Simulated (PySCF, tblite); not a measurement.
# C₆H₁₁AsO: geometry, infrared bands, NMR shifts, electronic excitations and core binding energies

Aim: predict the infrared bands, NMR shifts, electronic excitations and core binding energies of C₆H₁₁AsO (`O=C[C@@H]1CCC[AsH]C1`).

Programs: tblite 0.8.0 and PySCF 2.14.0, with density-fitted response routines of our own. Each step states its level of theory. These are calculated values for one molecule in the gas phase, unless marked as measured. Atoms are numbered from 0 throughout.

## Step 1: The molecule as given

19 atoms, charge 0, multiplicity 1; geometry from: force field or distance geometry start.

Bonds of the start (Å): O0–C1 1.22, C1–C2 1.49, C2–C3 1.54, C3–C4 1.54, C4–C5 1.54, C5–As6 1.98, As6–C7 1.98, C7–C2 1.54, C1–H8 1.10, C2–H9 1.11, C3–H10 1.11, C3–H11 1.12, C4–H12 1.12, C4–H13 1.11, C5–H14 1.10, C5–H15 1.11, As6–H16 1.57, C7–H17 1.12, C7–H18 1.11.

## Step 2: Optimising the geometry with GFN2-xTB

The job: settings as JSON, then the geometry in Å.

```
{"job": {"kind": "relax", "xc": "GFN2-xTB", "basis": "xTB"}, "charge": 0, "multiplicity": 1}
O      2.786800    -1.034900    -0.912900
C      2.461200    -0.269900    -0.015800
C      1.048300     0.172100     0.170900
C      0.131000    -1.031600     0.430800
C     -1.292000    -0.631800     0.846200
C     -2.048200     0.042500    -0.311300
As    -1.209600     1.762000    -0.832200
C      0.590900     0.968200    -1.066500
H      3.234000     0.073500     0.682300
H      1.007100     0.849900     1.055200
H      0.092600    -1.705900    -0.453900
H      0.558700    -1.633400     1.279500
H     -1.268200     0.043700     1.733500
H     -1.845700    -1.544900     1.131800
H     -2.081500    -0.620400    -1.190500
H     -3.088700     0.249300     0.024900
H     -0.945200     2.222500     0.646100
H      0.563300     0.300200    -1.966500
H      1.295200     1.798100    -1.259000
```

Command:

```
$ OMP_NUM_THREADS=1 python probes_run.py task.json out
```

This one command runs all jobs of the session in turn.

The program printed:

```text
step      E/eV     max force
  0    -676.42205    2.306
  1    -676.48050    2.614
  2    -676.53359    0.452
  3    -676.55108    0.372
  4    -676.56462    0.215
  5    -676.56772    0.174
  6    -676.57240    0.137
  7    -676.57419    0.117
  8    -676.57582    0.088
  9    -676.57667    0.086
 10    -676.57740    0.091
 11    -676.57800    0.063
 12    -676.57862    0.061
 13    -676.57924    0.068
 14    -676.57992    0.078
 15    -676.58075    0.082
 16    -676.58171    0.064
 17    -676.58259    0.069
 18    -676.58322    0.056
 19    -676.58360    0.049
 20    -676.58386    0.045
 21    -676.58410    0.049
 22    -676.58432    0.045
 23    -676.58457    0.039
 24    -676.58489    0.048
 25    -676.58530    0.064
 26    -676.58579    0.075
 27    -676.58625    0.063
 28    -676.58664    0.050
 29    -676.58697    0.044
 30    -676.58728    0.056
 31    -676.58764    0.053
 32    -676.58804    0.053
 33    -676.58847    0.062
 34    -676.58889    0.060
 35    -676.58930    0.052
 36    -676.58974    0.050
 37    -676.59024    0.068
 38    -676.59084    0.074
 39    -676.59158    0.069
 40    -676.59246    0.069
 41    -676.59334    0.050
 42    -676.59406    0.053
 43    -676.59474    0.063
 44    -676.59575    0.105
 45    -676.59676    0.213
 46    -676.59750    0.233
 47    -676.60103    0.149
 48    -676.60381    0.100
 49    -676.60512    0.420
 50    -676.60818    0.103
 51    -676.61104    0.104
 52    -676.61626    0.225
 53    -676.61847    0.131
 54    -676.62001    0.122
 55    -676.62144    0.106
 56    -676.62326    0.088
 57    -676.62478    0.073
 58    -676.62587    0.121
 59    -676.62676    0.065
 60    -676.62746    0.113
 61    -676.62823    0.064
 62    -676.62907    0.066
 63    -676.63027    0.080
 64    -676.63158    0.072
 65    -676.63302    0.139
 66    -676.63408    0.100
 67    -676.63534    0.077
 68    -676.63628    0.067
 69    -676.63702    0.057
 70    -676.63754    0.063
 71    -676.63791    0.067
 72    -676.63817    0.034
 73    -676.63840    0.032
 74    -676.63858    0.030
 75    -676.63871    0.027
 76    -676.63879    0.020
 77    -676.63886    0.022
 78    -676.63893    0.023
 79    -676.63898    0.020
 80    -676.63903    0.020
 81    -676.63908    0.015
 82    -676.63913    0.014
 83    -676.63916    0.015
 84    -676.63919    0.021
 85    -676.63923    0.027
 86    -676.63928    0.033
 87    -676.63935    0.035
 88    -676.63942    0.028
 89    -676.63948    0.023
 90    -676.63954    0.024
 91    -676.63962    0.023
 92    -676.63970    0.020
 93    -676.63977    0.019
 94    -676.63981    0.020
 95    -676.63983    0.027
 96    -676.63986    0.012
 97    -676.63988    0.013
 98    -676.63989    0.012
 99    -676.63990    0.005
```

The steps of the relaxation: (not every step is listed)

| step | energy from step 0 (eV) | largest force (eV/Å) |
| --- | --- | --- |
| 0 | 0.0000 | 2.3056 |
| 1 | -0.0584 | 2.6138 |
| 2 | -0.1115 | 0.4521 |
| 3 | -0.1290 | 0.3724 |
| 4 | -0.1426 | 0.2149 |
| 5 | -0.1457 | 0.1741 |
| 6 | -0.1504 | 0.1372 |
| 7 | -0.1521 | 0.1169 |
| 8 | -0.1538 | 0.0877 |
| 16 | -0.1597 | 0.0644 |
| 24 | -0.1628 | 0.0482 |
| 32 | -0.1660 | 0.0533 |
| 40 | -0.1704 | 0.0694 |
| 48 | -0.1818 | 0.1003 |
| 56 | -0.2012 | 0.0876 |
| 64 | -0.2095 | 0.0716 |
| 72 | -0.2161 | 0.0335 |
| 80 | -0.2170 | 0.0203 |
| 88 | -0.2174 | 0.0282 |
| 94 | -0.2178 | 0.0202 |
| 95 | -0.2178 | 0.0269 |
| 96 | -0.2178 | 0.0120 |
| 97 | -0.2178 | 0.0134 |
| 98 | -0.2178 | 0.0122 |
| 99 | -0.2178 | 0.0054 |

Close pairs (by a distance rule), those that changed most:

| bond | before (Å) | after (Å) | change (Å) |
| --- | --- | --- | --- |
| As6–H16 | 1.571 | 1.513 | -0.058 |
| C3–H11 | 1.125 | 1.093 | -0.032 |
| C7–H17 | 1.121 | 1.095 | -0.026 |
| O0–C1 | 1.223 | 1.199 | -0.024 |
| C3–H10 | 1.113 | 1.092 | -0.021 |
| C4–H12 | 1.115 | 1.095 | -0.020 |
| C5–H15 | 1.113 | 1.094 | -0.018 |
| C2–H9 | 1.115 | 1.099 | -0.016 |

The next job starts from the end point, and lists it.

## Step 3: Infrared spectrum with GFN2-xTB

The job: settings as JSON, then the geometry in Å.

```
{"job": {"kind": "ir", "xc": "GFN2-xTB", "basis": "xTB"}, "charge": 0, "multiplicity": 1}
O      2.825636    -1.433034    -0.177726
C      2.450872    -0.304017    -0.029513
C      1.027916     0.130634     0.200377
C      0.107508    -1.073944     0.382108
C     -1.299038    -0.677006     0.816104
C     -2.057734     0.070865    -0.271571
As    -1.196877     1.766237    -0.827087
C      0.628646     1.008129    -0.986915
H      3.163132     0.546083    -0.088631
H      1.015663     0.745400     1.111403
H      0.061956    -1.632174    -0.555891
H      0.548505    -1.732677     1.134154
H     -1.236257    -0.053218     1.714171
H     -1.852659    -1.581394     1.085563
H     -2.147092    -0.559195    -1.162727
H     -3.075213     0.288252     0.067946
H     -0.984930     2.252788     0.589820
H      0.666580     0.418037    -1.908228
H      1.343582     1.829486    -1.100820
```

The program printed:

```text
mode    cm-1     km/mol
  1      49.9      6.74
  2     122.8      2.82
  3     138.3      1.85
  4     219.0      6.49
  5     256.8      2.64
  6     269.7      1.92
  7     313.8      1.28
  8     387.9      0.74
  9     457.1      1.46
 10     546.4     34.74
 11     587.9     49.96
 12     658.9     18.59
 13     679.6      8.06
 14     713.1     30.98
 15     791.3      3.79
 16     827.0     37.06
 17     845.3     13.66
 18     894.6      6.69
 19     915.9     14.32
 20     977.0      7.52
 21    1005.7     14.91
 22    1026.1     29.78
 23    1061.6      3.27
 24    1104.9      2.88
 25    1128.9      4.31
 26    1170.4     31.15
 27    1189.1      3.63
 28    1205.5      6.09
 29    1243.1      0.14
 30    1256.2     11.82
 31    1276.8      1.24
 32    1295.1      2.17
 33    1349.0      3.58
 34    1356.6      6.07
 35    1386.9     20.20
 36    1450.3      0.62
 37    1451.4      0.37
 38    1484.8      5.58
 39    1491.5      1.23
 40    1784.9    357.05
 41    1862.6    735.02
 42    2727.5    149.47
 43    2879.8     23.34
 44    2915.0     28.34
 45    2920.3     52.03
 46    2932.6     69.33
 47    2934.5     28.19
 48    2936.3     49.73
 49    2953.2     65.21
 50    2972.8     57.07
 51    2985.5     35.85
```

The strongest bands and the atoms that carry them (share of the mass-weighted mode):

| cm⁻¹ | km/mol | atoms |
| --- | --- | --- |
| 588 | 50.0 | C7 52 %, H17 13 %, H16 11 %, As6 10 % |
| 1785 | 357.1 | C1 60 %, O0 39 % |
| 1863 | 735.0 | H16 99 % |
| 2728 | 149.5 | H8 94 % |
| 2920 | 52.0 | H18 36 %, H14 25 %, H17 18 % |
| 2933 | 69.3 | H12 65 %, H13 18 % |
| 2953 | 65.2 | H13 68 %, H12 18 % |
| 2973 | 57.1 | H11 44 %, H10 44 % |

## Step 4: Relaxing the molecule at PBE0-D3(BJ)/def2-SVP

The job: settings as JSON, then the geometry in Å.

```
{"job": {"xc": "PBE0", "basis": "def2-SVP", "d3": "d3bj", "grid": 1, "shake": 0.01, "kind": "geom"}, "charge": 0, "multiplicity": 1}
O      2.846050    -1.458590    -0.173550
C      2.445190    -0.308540    -0.031670
C      1.007720     0.128310     0.191720
C      0.140740    -1.071690     0.378580
C     -1.301850    -0.683690     0.805550
C     -2.061640     0.075680    -0.273960
As    -1.187300     1.764240    -0.826840
C      0.644100     1.013580    -0.991970
H      3.161300     0.551490    -0.069280
H      1.012970     0.742960     1.121430
H      0.053090    -1.635090    -0.547070
H      0.554310    -1.731760     1.140860
H     -1.264540    -0.043000     1.704570
H     -1.869350    -1.578630     1.092570
H     -2.151540    -0.569960    -1.162470
H     -3.075740     0.302310     0.075420
H     -0.982990     2.263900     0.587760
H      0.657320     0.423880    -1.902400
H      1.341430     1.821660    -1.098530
```

The program printed:

```text
step   0  E = -2545.23151957  max force = 0.038407
step   1  E = -2545.23570754  max force = 0.008359
step   2  E = -2545.23542614  max force = 0.013547
step   3  E = -2545.23650277  max force = 0.010295
step   4  E = -2545.23698917  max force = 0.006363
step   5  E = -2545.23714227  max force = 0.001012
step   6  E = -2545.23717550  max force = 0.000820
step   7  E = -2545.23721073  max force = 0.000584
step   8  E = -2545.23721758  max force = 0.000359
optimisation converged
```

It took 3.1 min on 1 thread of Arm Neoverse V1, shared host; peak memory 0.91 GiB.

The steps of the relaxation: (the energy doesn't fall at every step)

| step | energy from step 0 (eV) | largest force component (eV/Å) |
| --- | --- | --- |
| 0 | 0.0000 | 1.9750 |
| 1 | -0.1140 | 0.4298 |
| 2 | -0.1063 | 0.6966 |
| 3 | -0.1356 | 0.5294 |
| 4 | -0.1488 | 0.3272 |
| 5 | -0.1530 | 0.0520 |
| 6 | -0.1539 | 0.0422 |
| 7 | -0.1549 | 0.0300 |
| 8 | -0.1551 | 0.0185 |

Close pairs (by a distance rule), those that changed most:

| bond | before (Å) | after (Å) | change (Å) |
| --- | --- | --- | --- |
| C2–C3 | 1.492 | 1.523 | +0.031 |
| C3–C4 | 1.554 | 1.524 | -0.030 |
| C7–H18 | 1.073 | 1.102 | +0.030 |
| O0–C1 | 1.226 | 1.201 | -0.025 |
| C7–H17 | 1.085 | 1.104 | +0.019 |
| As6–H16 | 1.514 | 1.532 | +0.018 |
| C3–H10 | 1.087 | 1.104 | +0.017 |
| C3–H11 | 1.090 | 1.101 | +0.011 |

The final coordinates are the input of the step that follows.

| at the end point | value |
| --- | --- |
| point group (found at 0.08 Å tolerance) | C1 |
| rotational constants (GHz, main isotopes) | 2.729, 0.850, 0.682 |
| dipole moment (D) | 1.68 |

## Step 5: Shielding tensors: PBE0/pcSseg-1

The job: settings as JSON, then the geometry in Å.

```
{"job": {"kind": "nmr", "xc": "PBE0", "basis": "pcSseg-1"}, "charge": 0, "multiplicity": 1}
O      2.827403    -1.512860     0.153240
C      2.463409    -0.373020     0.049543
C      1.035500     0.100849     0.198617
C      0.080111    -1.055033     0.466671
C     -1.339957    -0.621374     0.809903
C     -2.055217     0.111433    -0.315766
As    -1.146305     1.736614    -0.973929
C      0.665790     0.947655    -1.020826
H      3.196957     0.444373    -0.187470
H      1.046095     0.775315     1.079602
H      0.068544    -1.716794    -0.417460
H      0.493905    -1.667425     1.282135
H     -1.318514     0.020081     1.709019
H     -1.926432    -1.514071     1.088568
H     -2.171060    -0.544127    -1.195967
H     -3.071881     0.412009    -0.017581
H     -0.968121     2.356116     0.415424
H      0.709074     0.333244    -1.936855
H      1.379975     1.774823    -1.164764
```

Level: GIAO PBE0/pcSseg-1 NMR shielding, non-relativistic, gas phase.

The program printed:

```text
coarse grid: 70784 points
cycle   1  E = -2545.2987904036  dE =  1.377e-01  |g| = 1.034e+00  |ddm| = 4.025e+00
cycle   2  E = -2544.9129762364  dE =  3.858e-01  |g| = 1.680e+00  |ddm| = 2.482e+00
cycle   3  E = -2545.4233524099  dE = -5.104e-01  |g| = 3.405e-01  |ddm| = 2.083e+00
cycle   4  E = -2545.4422349786  dE = -1.888e-02  |g| = 1.019e-01  |ddm| = 3.191e-01
cycle   5  E = -2545.4440644327  dE = -1.829e-03  |g| = 2.802e-02  |ddm| = 1.205e-01
cycle   6  E = -2545.4442717452  dE = -2.073e-04  |g| = 5.939e-03  |ddm| = 3.132e-02
cycle   7  E = -2545.4442775946  dE = -5.849e-06  |g| = 1.630e-03  |ddm| = 7.168e-03
final grid: 150624 points
cycle   8  E = -2545.4442402781  dE =  4.351e-07  |g| = 2.623e-03  |ddm| = 5.975e-03
cycle   9  E = -2545.4442372321  dE =  3.046e-06  |g| = 4.886e-03  |ddm| = 6.127e-03
cycle  10  E = -2545.4442415504  dE = -4.318e-06  |g| = 5.477e-04  |ddm| = 4.015e-03
cycle  11  E = -2545.4442416090  dE = -5.865e-08  |g| = 4.045e-05  |ddm| = 5.635e-04
cycle  12  E = -2545.4442416094  dE = -4.165e-10  |g| = 1.337e-05  |ddm| = 6.710e-05
converged SCF energy = -2545.4442416094

GIAO shielding tensors (ppm)
atom      isotropic    diamagn.    paramagn.     s11        s22        s33       span
  0 O     -339.257     399.145    -738.402   -954.836   -435.636    372.701   1327.537
  1 C      -21.042     246.085    -267.127   -115.411    -25.703     77.988    193.399
  2 C      129.991     250.054    -120.062    100.401    138.903    150.670     50.270
  3 C      156.700     246.710     -90.011    150.180    155.586    164.334     14.154
  4 C      153.355     244.904     -91.548    144.667    157.200    158.199     13.531
  5 C      162.511     246.687     -84.175    152.050    165.166    170.318     18.267
  6 As    1475.524    2872.741   -1397.217   1414.253   1453.841   1558.479    144.225
  7 C      164.773     248.323     -83.549    152.716    170.224    171.380     18.665
  8 H       21.670      26.655      -4.985     19.154     19.827     26.030      6.876
  9 H       29.503      32.139      -2.636     26.232     28.130     34.146      7.915
 10 H       30.387      31.720      -1.333     26.804     28.587     35.769      8.965
 11 H       29.199      31.294      -2.096     23.700     27.872     36.025     12.325
 12 H       29.912      30.395      -0.483     26.322     28.075     35.339      9.017
 13 H       29.016      28.908       0.108     23.132     27.299     36.618     13.486
 14 H       30.125      29.456       0.669     25.351     28.277     36.747     11.396
 15 H       29.805      28.597       1.208     23.999     27.761     37.656     13.657
 16 H       27.952      29.266      -1.314     23.293     23.542     37.021     13.728
 17 H       30.570      30.597      -0.027     26.343     28.476     36.892     10.549
 18 H       29.533      30.379      -0.846     24.308     27.014     37.276     12.969
```

It took 41 s on 1 thread of Arm Neoverse V1, shared host; peak memory 1 GiB.

The references, computed at this level on geometries of the same kind, shield at (ppm): 1H TMS 31.27, 13C TMS 184.4, 17O H2O 334.6, 75As AsH3 1910. Their shielding less the atom's gives the shift. The references are single molecules in the gas phase, so shifts against H2O, NH3, PH3, H3PO4 or CFCl3 are not on the usual liquid scales and can be off by tens of ppm. Shifts against hydride references such as AlH4− lie on their own scale.

| atoms | environment | σ (ppm) | δ (ppm) |
| --- | --- | --- | --- |
| C1 | aldehyde carbonyl carbon | -21.0 | 205.4 |
| C2 | sp3 CH α to a carbonyl | 130.0 | 54.4 |
| C4 | sp3 CH2 in a ring | 153.4 | 31.1 |
| C3 | sp3 CH2 in a ring | 156.7 | 27.7 |
| C5 | sp3 CH2 bonded to As | 162.5 | 21.9 |
| C7 | sp3 CH2 bonded to As | 164.8 | 19.6 |
| H8 | hydrogen on an aldehyde carbonyl carbon | 21.67 | 9.60 |
| H16 | hydrogen on an arsenic bonded to 2 C, in a 6-membered ring | 27.95 | 3.32 |
| H13 | hydrogen on an sp3 CH2 in a ring | 29.02 | 2.25 |
| H11 | hydrogen on an sp3 CH2 in a ring | 29.20 | 2.07 |
| H9 | hydrogen on an sp3 CH α to a carbonyl | 29.50 | 1.76 |
| H18 | hydrogen on an sp3 CH2 bonded to As | 29.53 | 1.73 |
| H15 | hydrogen on an sp3 CH2 bonded to As | 29.81 | 1.46 |
| H12 | hydrogen on an sp3 CH2 in a ring | 29.91 | 1.36 |
| H14 | hydrogen on an sp3 CH2 bonded to As | 30.12 | 1.14 |
| H10 | hydrogen on an sp3 CH2 in a ring | 30.39 | 0.88 |
| H17 | hydrogen on an sp3 CH2 bonded to As | 30.57 | 0.70 |
| O0 | aldehyde oxygen | -339.3 | 673.8 |
| As6 | arsenic bonded to 2 C, H, in a 6-membered ring | 1476 | 435 |

The run also stored atomic charges by several schemes (e):

| atoms | Mulliken | IAO | Hirshfeld | ESP fit |
| --- | --- | --- | --- | --- |
| O0 | -0.34 | -0.39 | -0.22 | -0.44 |
| C1 | 0.32 | 0.27 | 0.14 | 0.31 |
| C2 | -0.37 | -0.16 | -0.04 | 0.18 |
| C3 | -0.16 | -0.25 | -0.07 | 0.04 |
| C4 | -0.18 | -0.25 | -0.07 | -0.14 |
| C5 | -0.38 | -0.43 | -0.12 | 0.01 |
| As6 | 0.13 | 0.36 | 0.17 | -0.25 |
| C7 | -0.36 | -0.44 | -0.12 | -0.07 |

Mayer bond orders: O0–C1 2.05, C1–C2 0.96, C2–C3 0.99, C3–C4 1.05, C4–C5 1.01, C5–As6 1.01, As6–C7 1.00, C7–C2 0.97.

Ring of atoms C2, C3, C4, C5, As6, C7: NICS(0) -2.2, NICS(1) -2.2, NICS(1)zz 4.5 ppm (means of both faces).

## Step 6: Excited states and response: CAM-B3LYP/def2-SVPD

The job, as its differences from that of step 5:

```diff
@@ -1,2 +1,2 @@
-{"job": {"kind": "nmr", "xc": "PBE0", "basis": "pcSseg-1"}, "charge": 0, "multiplicity": 1}
+{"job": {"kind": "uv", "xc": "CAM-B3LYP", "basis": "def2-SVPD", "ip": true}, "charge": 0, "multiplicity": 1}
 O      2.827403    -1.512860     0.153240
```

Method: TDDFT CAM-B3LYP/def2-SVPD, vertical, gas phase, core orbitals frozen in the response.

The program printed:

```text
coarse grid: 70784 points
cycle   1  E = -2545.6853562771  dE =  3.903e-01  |g| = 8.057e-01  |ddm| = 6.713e+00
cycle   2  E = -2545.4624683891  dE =  2.229e-01  |g| = 1.385e+00  |ddm| = 2.803e+00
cycle   3  E = -2545.8213396094  dE = -3.589e-01  |g| = 9.035e-02  |ddm| = 1.881e+00
cycle   4  E = -2545.8224985326  dE = -1.159e-03  |g| = 5.520e-02  |ddm| = 1.881e-01
cycle   5  E = -2545.8231316402  dE = -6.331e-04  |g| = 9.276e-03  |ddm| = 1.002e-01
cycle   6  E = -2545.8231570321  dE = -2.539e-05  |g| = 2.851e-03  |ddm| = 2.770e-02
cycle   7  E = -2545.8231592624  dE = -2.230e-06  |g| = 9.878e-04  |ddm| = 8.523e-03
final grid: 150624 points
cycle   8  E = -2545.8231162798  dE = -2.901e-07  |g| = 1.028e-03  |ddm| = 1.627e-02
cycle   9  E = -2545.8231161500  dE =  1.298e-07  |g| = 1.381e-03  |ddm| = 3.209e-03
cycle  10  E = -2545.8231164869  dE = -3.369e-07  |g| = 1.894e-04  |ddm| = 1.630e-03
cycle  11  E = -2545.8231164938  dE = -6.915e-09  |g| = 4.453e-05  |ddm| = 2.716e-04
cycle  12  E = -2545.8231164944  dE = -6.203e-10  |g| = 1.507e-05  |ddm| = 1.878e-04
converged SCF energy = -2545.8231164944

Static polarisability (au): isotropic 101.869, principal 83.938 104.692 116.977

Singlet excitations
state   eV       nm        f      main configurations
  1   4.2703    290.3   0.00205   H-1->L 0.62, H->L 0.23
  2   6.0384    205.3   0.07829   H->L 0.60, H-1->L 0.15, H->L+2 0.12
  3   6.4289    192.9   0.06586   H->L+1 0.67, H->L+2 0.13, H->L+3 0.10
  4   6.7008    185.0   0.08383   H->L+2 0.55, H->L+1 0.10, H->L 0.10
  5   7.1569    173.2   0.01617   H-1->L+2 0.16, H-1->L+1 0.15, H-2->L 0.15
  6   7.2400    171.2   0.05677   H->L+6 0.38, H->L+5 0.25
  7   7.3626    168.4   0.05241   H-2->L 0.44, H->L+3 0.25
  8   7.4136    167.2   0.01036   H->L+4 0.51, H->L+3 0.18, H-2->L 0.12
  9   7.6415    162.3   0.02577   H-1->L+1 0.22, H->L+4 0.20, H->L+6 0.17
 10   7.7783    159.4   0.00502   H-1->L+1 0.16, H-1->L+3 0.14, H-2->L+1 0.12

Triplet excitations (Tamm-Dancoff, eV): 3.6850 5.2532 5.4520 6.0566
Vertical ionisation energy (delta-SCF) = 9.0175 eV
```

It took 6 min on 1 thread of Arm Neoverse V1, shared host; peak memory 1.3 GiB.

The orbitals next to the gap, with their largest atomic shares:

| orbital | eV | atoms |
| --- | --- | --- |
| HOMO−3 | -10.67 | As6 22 %, H16 18 %, C7 16 % |
| HOMO−2 | -10.04 | C5 21 %, As6 19 %, C7 14 % |
| HOMO−1 | -8.96 | O0 40 %, C1 12 %, As6 10 % |
| HOMO | -8.24 | As6 52 %, C7 9 %, C5 8 % |
| LUMO | 0.27 | C1 34 %, O0 30 %, As6 8 % |
| LUMO+1 | 1.17 | As6 25 %, H16 10 %, C5 8 % |
| LUMO+2 | 1.29 | As6 22 %, C5 11 %, H18 9 % |

With each of the 10 states as a Gaussian band of 0.4 eV half-width at 1/e, the curve within the window shown has maxima at 290 nm (ε 83), 189 nm (ε 6,200), 170 nm (ε 6,200) L/(mol cm). Beyond the last state computed it falls off for lack of states. The curve at chosen wavelengths:

```
 nm  ε (L/mol/cm)
153           577
160          2973
168          6084
175          5775
182          5744
190          6207
197          5653
205          4387
212          2775
219          1292
227           372
234            95
241            20
249             6
256            12
263            25
271            48
278            67
285            80
293            82
300            73
308            56
315            40
322            27
330            15
337             9
```

Further results of this job:

| property | computed |
| --- | --- |
| dipole moment (D) | 2.02 |
| polarisability (Å³) | 15.10 |
| HOMO–LUMO gap (eV) | 8.51 |
| −ε(HOMO) (eV) | 8.24 |

[end of part 1 of 2]
